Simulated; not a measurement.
# Ca2TeSe (ordered alloy on rocksalt lattice): testing the settings of Wannier runs, part 2 of 2

Which of these Wannier inputs for Ca2TeSe (ordered alloy on rocksalt lattice) end well? Each is run as it stands.

Plane waves, PAW; the settings change from run to run, as each input shows; no spin-orbit coupling unless a run is so named. The steps go on from the part before.

**3. Input 2**

input.yaml

```yaml
crystal:
  lattice:
    - [4.3667779981, 0.0, 0.0]
    - [0.0, 4.3667779981, 0.0]
    - [0.0, 0.0, 6.1748506516]
  atoms:
    - { symbol: Se, position: [0.0, 0.0, 0.0] }
    - { symbol: Ca, position: [0.0, 0.0, 0.5] }
    - { symbol: Te, position: [0.5, 0.5, 0.5] }
    - { symbol: Ca, position: [0.5, 0.5, 0.0] }
kpoints:
  mp_grid: { grid: [4, 4, 4] }
  band_path:
    path:
      - [[0.0, 0.0, 0.0], [-2.248406587452e-52, 0.5, 0.0], [0.5, 0.5, 0.0], [0.0, 0.0, 0.0], [0.0, 0.0, 0.5], [-2.248406587452e-52, 0.5, 0.5], [0.5, 0.5, 0.5], [0.0, 0.0, 0.5]]
      - [[-2.248406587452e-52, 0.5, 0.0], [-2.248406587452e-52, 0.5, 0.5]]
      - [[0.5, 0.5, 0.0], [0.5, 0.5, 0.5]]
    npoints: 10
hamiltonian:
  xc: pbe
scf:
  occupations: { method: fixed }
  n_extra_bands: 8
output:
  forces: false
  stress: false
  eigenvalues: true
  wannier:
    kmesh: [2, 2, 2]
    projections:
      - { species: Ca, l: s, shell: 4 }
      - { species: Se, l: p, shell: 4 }
      - { species: Te, l: p, shell: 5 }
    minimise: true
    write_hr: true
    conv_tol: 1.0e-08
    max_iter: 1000
    disentanglement: { window: [-3.03, 20.69], frozen_window: [-0.03, 9.49] }
```

On the command line:

```bash
> dft run input.yaml --threads 4 --pin off --max-ram 3686MiB --backend cpu --events-out ev --progress --plain --runs-dir out
```

What it wrote:

```text
Warning: RAYON_NUM_THREADS=4 ignored (pool sized by the plan → 4); use --threads N
scf.n_extra_bands = 8 over 26 filled bands (N_el = 52.0): the run solves 34 bands
Engine: dft, aarch64-unknown-linux-gnu
Pseudopotentials: kind: paw
Pseudopotential: Se, paw, valence charge 16, recommended cutoff 420 eV (normal), Se.paw
Pseudopotential: Ca, paw, valence charge 10, recommended cutoff 420 eV (normal), Ca.paw
Pseudopotential: Te, paw, valence charge 16, recommended cutoff 420 eV (normal), Te.paw
Functional definition: PBE
  parameter kappa = 0.804
  parameter beta = 0.06672455060314922
  exchange = pbe_x(kappa = kappa, mu = beta*pi^2/3)
  correlation = pbe_c(beta = beta)
Crystal: 4 atoms, lattice volume = 117.747 Å³
Basis set: ecut = 420 eV, 2301 PW (Γ)
Bands: 34, of which v1, the nominal top of the filled ones, is band 26 counted from 1 (25 counted from 0)
Symmetry: 16 space group operations
Space group: P4/mmm (ITA 123), of the structure as read, at distance tolerance 4.9e-5 Å
k-points: 18 of 64
Non-local potential: Se, projectors of the file, l = 0: 2, l = 1: 2, l = 2: 3, l = 3: 1
Non-local potential: Ca, projectors of the file, l = 0: 3, l = 1: 2, l = 2: 2
Non-local potential: Te, projectors of the file, l = 0: 2, l = 1: 2, l = 2: 2, l = 3: 2
PAW form: soft (Blöchl's): semilocal exchange-correlation on the pseudo side does not see the compensation charge
PAW one-centre angular grid: Se, 590 points (default); XC on 64 Gauss nodes
PAW one-centre angular grid: Ca, 110 points (default); XC on 64 Gauss nodes
PAW one-centre angular grid: Te, 590 points (default); XC on 64 Gauss nodes
Initial density: superposition of atomic densities (neutral atoms: chi_scale 0, normalization atom), corrected by the library's trained network
Initial wavefunctions: pseudopotential atomic-orbital guess
Functional: x = pbe(κ = 0.804, μ = 0.2195149727645171), c = pbe(β = 0.06672455060314922)
SCF iter   1: F=—  HF=-16089.943156 eV  |F-HF|=—  |Δ(HF+E_count)|=         —  Δρ=6.11e-4  dr2=6.68e-4  ethr=1.77e-3  ⟨swp⟩=5.1  Hψ=2523  notcnv=0  defer=96
preconditioner: auto → Resta (q_TF=auto, 2.381 Å⁻¹)  ε∞=3.8  [insulator: Δε(μ)=1.717 eV  Ē_g=8.213 eV  n_scr=28 (ndim 8)  ℏωp=13.7 eV  f_vac=0.000  ε∞_Penn≈3.8]
SCF iter   2: F=—  HF=-16089.942932 eV  |F-HF|=—  |Δ(HF+E_count)|=   2.24e-4  Δρ=3.75e-4  dr2=2.86e-4  ethr=1.28e-6  ⟨swp⟩=3.3  Hψ=1359  notcnv=0  defer=104
SCF iter   3: F=—  HF=-16089.943007 eV  |F-HF|=—  |Δ(HF+E_count)|=   7.46e-5  Δρ=1.45e-4  dr2=2.40e-5  ethr=5.50e-7  ⟨swp⟩=2.0  Hψ=761  notcnv=0  defer=105
SCF iter   4: F=—  HF=-16089.943013 eV  |F-HF|=—  |Δ(HF+E_count)|=   6.70e-6  Δρ=5.27e-5  dr2=4.20e-6  ethr=4.61e-8  ⟨swp⟩=2.0  Hψ=1043  notcnv=0  defer=90
SCF iter   5: F=—  HF=-16089.943016 eV  |F-HF|=—  |Δ(HF+E_count)|=   2.89e-6  Δρ=2.38e-5  dr2=1.01e-6  ethr=8.08e-9  ⟨swp⟩=2.0  Hψ=1036  notcnv=0  defer=93
SCF iter   6: F=-16089.943016 eV  HF=-16089.943016 eV  |F-HF|=8.58e-9  |Δ(HF+E_count)|=   6.00e-9  Δρ=5.58e-6  dr2=5.18e-8  ethr=1.92e-10  ⟨swp⟩=10.6  Hψ=3527  notcnv=0
SCF 1 converged in 6 iterations: F = -16089.943016 eV  dr2 = 5.18e-8
NSCF: frozen V_eff on 93 k-points
NSCF: frozen V_eff on 7 k-points
the Wannier pass solved 7 of the 8 points of its mesh, and has the states at the others by symmetry: states obtained by the crystal's operations at points that were solved too leave a residual of 1.36e-13 eV (read by the count's bands and the next), within 3.33e-5 eV
NSCF: frozen V_eff on 7 k-points
the Wannier pass solved 7 of the 8 points of its mesh, and has the states at the others by symmetry: states obtained by the crystal's operations at points that were solved too leave a residual of 2.31e-13 eV (read by the count's bands and the next), within 3.33e-5 eV
NSCF: frozen V_eff on 7 k-points
the Wannier pass solved 7 of the 8 points of its mesh, and has the states at the others by symmetry: states obtained by the crystal's operations at points that were solved too leave a residual of 3.90e-13 eV (read by the count's bands and the next), within 3.33e-5 eV
NSCF: frozen V_eff on 7 k-points
the Wannier pass solved 7 of the 8 points of its mesh, and has the states at the others by symmetry: states obtained by the crystal's operations at points that were solved too leave a residual of 4.74e-13 eV (read by the count's bands and the next), within 3.33e-5 eV
SCF converged after 6 iterations
Free energy (F): -16089.943016 eV
Harris-Foulkes:  -16089.943016 eV  (|F-HF|=8.58e-9)
Internal energy: -16089.943016 eV  (E = F + TS)
E sigma→0 (E₀):  -16089.943016 eV
Fermi energy:    6.970470 eV
--- Per-component energies (eV) ---
  E_band       = -928.868440
  E_kinetic    = 856.915295
  E_local      = -5337.109381  (includes V_loc(G=0)·N_el)
  E_nonlocal   = -779.040649
  E_hartree    = 2584.490546
  E_xc         = -505.333375
  E_vxc        = -547.879933  (∫ρ·V_xc dr)
  E_paw        = -8290.732809  (= ΣΔE_a)
  E_vpaw       = -290.732313  (= ΣTr[D̂ρ^β])
  E_aug_tail   = -0.000748  (compensation charges beyond the density's cutoff)
  E_ewald      = -4619.131895
  E_smearing   = -0.000000  (= −TS)
  E_closure    = -0.000000  (closes the sum)
  Σ components = -16089.943016   (vs F -16089.943016, Δ=0.00e0)
--- Band table (eV; the first three rows and the last of 18) ---
  k-point 0: bands = ["-39.0041", "-39.0029", "-38.9999", "-38.9999", "-38.9992", "-33.3484", "-33.2724", "-28.3488", "-28.3470", "-28.3323", "-28.3323", "-28.3320", "-14.3952", "-14.3350", "-14.3350", "-14.2988", "-14.2988", "-14.2693", "-4.4869", "-3.1696", "4.3609", "5.9531", "5.9531", "6.9424", "6.9705", "6.9705", "8.6930", "9.9794", "10.2502", "10.2502", "10.2959", "10.6229", "10.7028", "11.2795"]
  k-point 1: bands = ["-39.0041", "-39.0029", "-38.9999", "-38.9999", "-38.9992", "-33.3482", "-33.2725", "-28.3492", "-28.3470", "-28.3323", "-28.3323", "-28.3320", "-14.3933", "-14.3335", "-14.3335", "-14.3002", "-14.3002", "-14.2734", "-4.4332", "-3.1722", "4.3959", "5.9813", "6.0351", "6.0351", "6.7283", "6.7283", "8.8458", "10.0052", "10.4731", "10.7638", "10.7638", "10.7790", "11.2652", "11.3632"]
  k-point 2: bands = ["-39.0041", "-39.0029", "-38.9999", "-38.9999", "-38.9992", "-33.3481", "-33.2725", "-28.3496", "-28.3470", "-28.3323", "-28.3323", "-28.3320", "-14.3913", "-14.3317", "-14.3317", "-14.3019", "-14.3019", "-14.2776", "-4.3765", "-3.1779", "4.6873", "5.0296", "6.2229", "6.2229", "6.4036", "6.4036", "9.1198", "9.6064", "10.7727", "10.8945", "11.2168", "11.2254", "11.6613", "11.6613"]
  k-point 17: bands = ["-39.0040", "-39.0030", "-38.9999", "-38.9999", "-38.9990", "-33.3459", "-33.2706", "-28.3493", "-28.3461", "-28.3325", "-28.3325", "-28.3300", "-14.3865", "-14.3548", "-14.3548", "-14.3288", "-14.3288", "-14.2724", "-4.1428", "-2.7156", "4.8029", "4.8029", "5.0136", "5.0136", "5.1990", "5.3172", "10.7721", "10.7721", "11.0594", "11.0594", "11.1851", "11.6289", "12.0190", "12.1876"]
Error: a combination of the trial orbitals is all but absent from the optimal subspace at ik = 0: its weight there is 1.8e-15 of the largest combination's or less, which the computation cannot tell from zero, so that the projections give no starting gauge (the trial orbitals are those of output.wannier.projections, and ik = 0 is k-point 1 of the .win and .amn files); move output.wannier.disentanglement.frozen_window, whose bands are always kept in the subspace
```

It took 7.8 s on 4 threads of Arm Neoverse V2, shared host; peak memory 0.48 GiB.

**Diagnosis.** It ended in an error. Some combination of the trial orbitals has almost no weight, at one k point, in the states chosen from the window. To mend it, choose trial orbitals that match the bands, or move the windows as the message advises.

**4. Summary**

What follows sums up all 2 parts.

```tsv
input	settings	ended	fault	time
1	HSE06, 8 functions, 4×4×4, window -3.53 to 21.04 eV, frozen -0.53 to 9.84 eV	stopped by an error	some combination of the trial orbitals has almost no weight, at one k point, in the states chosen from the window	8.2 min
2	PBE, 8 functions, 2×2×2, window -3.03 to 20.69 eV, frozen -0.03 to 9.49 eV	stopped by an error	some combination of the trial orbitals has almost no weight, at one k point, in the states chosen from the window	7.8 s
```

**Reading.** 2 stopped by an error. No run passed without a fault or warning, so no result is quoted.
